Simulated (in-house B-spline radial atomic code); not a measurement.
# Hf⁶⁹⁺: other nuclei and constants

Aim: how the energy and levels of Hf⁶⁹⁺ answer to the nuclear charge and the speed of light.

The numbers are computed with in-house B-spline radial atomic code version 1 (Dirac-Hartree-Fock, average of configuration, Fermi nucleus, basis-set limit), except any that are marked as measured or tabulated.

## (1) Starting point

- element: hafnium (Z = 72)
- charge: +69
- electrons: 3
- configuration: [He] 2s1
- Hamiltonian: Dirac-Coulomb
- nucleus: Fermi, rms radius 5.347 fm

Outer shells as boxes (Hund's rule):

[He] 2s1
```
[He] core
2s [↑ ]
```

The boxes draw the filling by Hund's rule, which heavy ions in jj coupling don't follow; these runs average over all states of the configuration.

Settings of the run:

```ini
Z = 72
electrons = 3.0
configuration = [He] 2s1
hamiltonian = dirac
method = hf
spin_polarised = False
nucleus = fermi
rms_radius = 5.347
mass_number = 180
atomic_mass = 179.946559537
speed_of_light = 137.035999084
```

From the earlier run of the reference: total energy -6230.701631 hartree (electron-nucleus part -13648.4012, recoil term 0.01899474). Levels, eight at most:

| orbital | occupation | energy (eV) | <r> (bohr) |
| --- | --- | --- | --- |
| 1s1/2 | 2 | -74383.9 | 0.01889 |
| 2s1/2 | 1 | -18534.6 | 0.07596 |

## (2) Speed of light × 1.02

Settings: those of step 1 with these lines changed.

```diff
@@ -10,2 +10,2 @@
 atomic_mass = 179.946559537
-speed_of_light = 137.035999084
+speed_of_light = 139.77671906568
```

The program writes no log. Results of the run, from its result record (rounded, main fields):

```text
status: converged
iterations: 6
energy [hartree]: {"total": -6209.34266917, "kinetic": 7256.45298724, "nuclear": -13547.8002526, "coulomb": 134.032131208, "exact_exchange": -52.027535018}
orbitals [hartree, bohr; first row names the columns]:
  - ["name", "occ", "eps", "<r>"]
  - ["1s1/2", 2.0, -2724.5022625, 0.018977]
  - ["2s1/2", 1.0, -678.33354805, 0.076326]
sum_r [bohr^k]: {"-1": 188.1853, "1": 0.1142805, "2": 0.007895324}
energy_minus_base [hartree]: 21.3589622
```

It took 0.04 s on 1 thread, shared host.

energy_minus_base is the energy less that of the reference run.

## (3) Speed of light × 0.98

Settings: those of step 2 with these lines changed.

```diff
@@ -10,2 +10,2 @@
 atomic_mass = 179.946559537
-speed_of_light = 139.77671906568
+speed_of_light = 134.29527910232
```

Results of the run:

```text
status: converged
iterations: 6
energy [hartree]: {"total": -6253.70883334, "kinetic": 7420.9716104, "nuclear": -13757.6137157, "coulomb": 135.554002197, "exact_exchange": -52.6207302238}
orbitals [hartree, bohr; first row names the columns]:
  - ["name", "occ", "eps", "<r>"]
  - ["1s1/2", 2.0, -2743.3111893, 0.018798]
  - ["2s1/2", 1.0, -684.15318279, 0.075573]
sum_r [bohr^k]: {"-1": 191.1022, "1": 0.1131695, "2": 0.007754414}
energy_minus_base [hartree]: -23.007202
```

It took 0.04 s on 1 thread, shared host.

## (4) Speed of light × 2

Settings: those of step 3 with these lines changed.

```diff
@@ -10,2 +10,2 @@
 atomic_mass = 179.946559537
-speed_of_light = 134.29527910232
+speed_of_light = 274.071998168
```

Results of the run:

```text
status: converged
iterations: 6
energy [hartree]: {"total": -5863.24904661, "kinetic": 6079.60452657, "nuclear": -12017.8349435, "coulomb": 122.562317567, "exact_exchange": -47.5809472869}
orbitals [hartree, bohr; first row names the columns]:
  - ["name", "occ", "eps", "<r>"]
  - ["1s1/2", 2.0, -2577.5427043, 0.020464]
  - ["2s1/2", 1.0, -633.18226775, 0.082686]
sum_r [bohr^k]: {"-1": 166.9218, "1": 0.1236152, "2": 0.009130944}
energy_minus_base [hartree]: 367.452585
```

Run time: 0.04 s. Hardware: 1 thread, shared host.

## (5) Speed of light × 100

Settings: those of step 4 with these lines changed.

```diff
@@ -10,2 +10,2 @@
 atomic_mass = 179.946559537
-speed_of_light = 274.071998168
+speed_of_light = 13703.5999084
```

Results of the run:

```text
status: converged
iterations: 6
energy [hartree]: {"total": -5758.37417894, "kinetic": 5757.70081993, "nuclear": -11589.0024571, "coulomb": 119.221114672, "exact_exchange": -46.2936564043}
orbitals [hartree, bohr; first row names the columns]:
  - ["name", "occ", "eps", "<r>"]
  - ["1s1/2", 2.0, -2532.9301881, 0.02095]
  - ["2s1/2", 1.0, -619.58634442, 0.0848]
sum_r [bohr^k]: {"-1": 160.9636, "1": 0.1267001, "2": 0.009559718}
energy_minus_base [hartree]: 472.327452
```

Run time: 0.04 s. Hardware: 1 thread, shared host.

## (6) Nuclear charge +0.1

Settings: those of step 5 with these lines changed.

```diff
@@ -1,2 +1,2 @@
-Z = 72
+Z = 72.1
 electrons = 3.0
@@ -10,2 +10,2 @@
 atomic_mass = 179.946559537
-speed_of_light = 13703.5999084
+speed_of_light = 137.035999084
```

Results of the run:

```text
status: converged
iterations: 6
energy [hartree]: {"total": -6249.67605097, "kinetic": 7361.48774171, "nuclear": -13693.7626978, "coulomb": 135.005100352, "exact_exchange": -52.4061952194}
orbitals [hartree, bohr; first row names the columns]:
  - ["name", "occ", "eps", "<r>"]
  - ["1s1/2", 2.0, -2741.9011803, 0.018858]
  - ["2s1/2", 1.0, -683.27478516, 0.075829]
sum_r [bohr^k]: {"-1": 189.9502, "1": 0.1135447, "2": 0.007800076}
energy_minus_base [hartree]: -18.9744196
```

Run time: 0.04 s. Hardware: 1 thread, shared host.

## (7) Nuclear charge +0.5

Settings: those of step 6 with these lines changed.

```diff
@@ -1,2 +1,2 @@
-Z = 72.1
+Z = 72.5
 electrons = 3.0
```

Results of the run:

```text
status: converged
iterations: 6
energy [hartree]: {"total": -6325.94082945, "kinetic": 7467.22727306, "nuclear": -13876.3609807, "coulomb": 135.975269146, "exact_exchange": -52.7823909128}
orbitals [hartree, bohr; first row names the columns]:
  - ["name", "occ", "eps", "<r>"]
  - ["1s1/2", 2.0, -2775.4336713, 0.018729]
  - ["2s1/2", 1.0, -691.88060864, 0.075298]
sum_r [bohr^k]: {"-1": 191.4217, "1": 0.1127549, "2": 0.007693363}
energy_minus_base [hartree]: -95.2391981
```

It took 0.04 s on 1 thread, shared host.

## (8) The shifts

All values are changes from the reference run; energy changes under 2e-04 eV count as noise.

| change | Δ total energy (eV) | Δ 1s1/2 level (eV) | Δ 2s1/2 level (eV) |
| --- | --- | --- | --- |
| speed of light × 1.02 | +581.2 | +246.4 | +76.21 |
| speed of light × 0.98 | -626.1 | -265.4 | -82.15 |
| speed of light × 2 | +9999 | +4245 | +1305 |
| speed of light × 100 | +1.285e+04 | +5459 | +1675 |
| nuclear charge +0.1 | -516.3 | -227 | -58.24 |
| nuclear charge +0.5 | -2592 | -1139 | -292.4 |

**Reading.** The largest shift, +1.285e+04 eV, belongs to the run "speed of light × 100". With the speed of light a hundred times larger relativity all but vanishes, so that run measures the relativistic lowering of the energy: 12853 eV. Adding 0.1 to the nuclear charge changes the energy by -18.974 hartree; 0.1 times the Hellmann-Feynman slope (electron-nucleus energy over Z) gives -18.956 hartree to first order.
